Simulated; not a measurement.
This script for a rigid scan of one bond length of F₂HOSi, SMILES [O][SiH](F)F with the program, Python API holds a mistake.

`scan.py`
```python
'''Potential curve of F2HOSi along one bond.'''

import dft as az
from ase import Atoms
import numpy as np

atoms = Atoms(['O', 'Si', 'F', 'F', 'H'], positions=[
    (-0.7375, 0.1686, 1.4992),
    (0.0181, 0.0237, -0.0158),
    (0.8779, -1.4048, -0.0145),
    (-1.0395, -0.018, -1.2641),
    (0.9309, 1.1569, -0.2462),
])
f2hosi = az.Crystal.molecule_from_ase(atoms)

symbols = [site.symbol for site in f2hosi.cartesian_sites]
start = np.array([site.position_ang for site in f2hosi.cartesian_sites])
axis = (start[2] - start[1]) / np.linalg.norm(start[2] - start[1])
moving = [2]
lengths, energies = [1.467, 1.534, 1.601, 1.667, 1.734, 1.801, 1.867, 1.967], []
for length in lengths:
    xyz = start.copy()
    xyz[moving] += (length - np.linalg.norm(start[2] - start[1])) * axis
    point = az.Crystal.molecule()
    for symbol, place in zip(symbols, xyz):
        point = point.atom(symbol, place.tolist())
    calculation = (
        point.calculation()
        .basis(gaussian='def2-SVP')
        .functional('cam_b3lyp')
        .spin('collinear', total=1)
        .stress()
    )
    rep = calculation.run().report
    energies.append(rep['free_energy_ev'])
    print(f'r = {length:6.3f} A  E = {energies[-1]:.5f} eV  <S^2> = {abs(rep["mean_field"]["state"]["spin_squared"]):.3f}')

# quartic fit about the minimum
fit = np.polynomial.Polynomial.fit(lengths, np.array(energies) - min(energies), 4).convert()
roots = [r.real for r in fit.deriv().roots() if abs(r.imag) < 1e-9 and fit.deriv(2)(r.real) > 0]
r_e = min(roots, key=lambda r: abs(r - lengths[int(np.argmin(energies))]))
print(f'minimum of the fit at {r_e:.4f} A, force constant {fit.deriv(2)(r_e):.2f} eV/A^2')
```

```console
$ python scan.py
Traceback (most recent call last):
  File "scan.py", line 34, in <module>
    rep = calculation.run().report
          ~~~~~~~~~~~~~~~^^
  ...
dft.RefusalError: invalid value for `basis.gaussian`: such a run doesn't read output.stress; remove what it names
$ echo $?
1
```
(Library frames cut from the traceback.)

What is wrong, and how is it mended?

The fault: a molecule has no stress. The change:

Script `scan.py`:
```python
'''Potential curve of F2HOSi along one bond.'''

import dft as az
from ase import Atoms
import numpy as np

atoms = Atoms(['O', 'Si', 'F', 'F', 'H'], positions=[
    (-0.7375, 0.1686, 1.4992),
    (0.0181, 0.0237, -0.0158),
    (0.8779, -1.4048, -0.0145),
    (-1.0395, -0.018, -1.2641),
    (0.9309, 1.1569, -0.2462),
])
f2hosi = az.Crystal.molecule_from_ase(atoms)

symbols = [site.symbol for site in f2hosi.cartesian_sites]
start = np.array([site.position_ang for site in f2hosi.cartesian_sites])
axis = (start[2] - start[1]) / np.linalg.norm(start[2] - start[1])
moving = [2]
lengths, energies = [1.467, 1.534, 1.601, 1.667, 1.734, 1.801, 1.867, 1.967], []
for length in lengths:
    xyz = start.copy()
    xyz[moving] += (length - np.linalg.norm(start[2] - start[1])) * axis
    point = az.Crystal.molecule()
    for symbol, place in zip(symbols, xyz):
        point = point.atom(symbol, place.tolist())
    calculation = (
        point.calculation()
        .basis(gaussian='def2-SVP')
        .functional('cam_b3lyp')
        .spin('collinear', total=1)
    )
    rep = calculation.run().report
    energies.append(rep['free_energy_ev'])
    print(f'r = {length:6.3f} A  E = {energies[-1]:.5f} eV  <S^2> = {abs(rep["mean_field"]["state"]["spin_squared"]):.3f}')

# quartic fit about the minimum
fit = np.polynomial.Polynomial.fit(lengths, np.array(energies) - min(energies), 4).convert()
roots = [r.real for r in fit.deriv().roots() if abs(r.imag) < 1e-9 and fit.deriv(2)(r.real) > 0]
r_e = min(roots, key=lambda r: abs(r - lengths[int(np.argmin(energies))]))
print(f'minimum of the fit at {r_e:.4f} A, force constant {fit.deriv(2)(r_e):.2f} eV/A^2')
```

With that change:

Output of `python scan.py`:
```text
r =  1.467 A  E = -15365.85859 eV  <S^2> = 0.752
r =  1.534 A  E = -15366.19136 eV  <S^2> = 0.752
r =  1.601 A  E = -15366.28132 eV  <S^2> = 0.752
r =  1.667 A  E = -15366.20245 eV  <S^2> = 0.752
r =  1.734 A  E = -15366.00422 eV  <S^2> = 0.752
r =  1.801 A  E = -15365.72525 eV  <S^2> = 0.752
r =  1.867 A  E = -15365.39920 eV  <S^2> = 0.753
r =  1.967 A  E = -15364.85165 eV  <S^2> = 0.753
minimum of the fit at 1.5993 A, force constant 38.74 eV/A^2
```

Total energies depend on the basis set; only differences at equal settings carry meaning. The rest of the molecule is held rigid at a force-field or estimated start geometry, and the basis set is modest; single-reference methods fail as a bond breaks. The run takes the species as open-shell (spin multiplicity 2), which needn't be its ground state. Wall time of the script: 66 s on 1 thread of Arm Neoverse V1, on a shared host, peak memory 0.25 GiB.
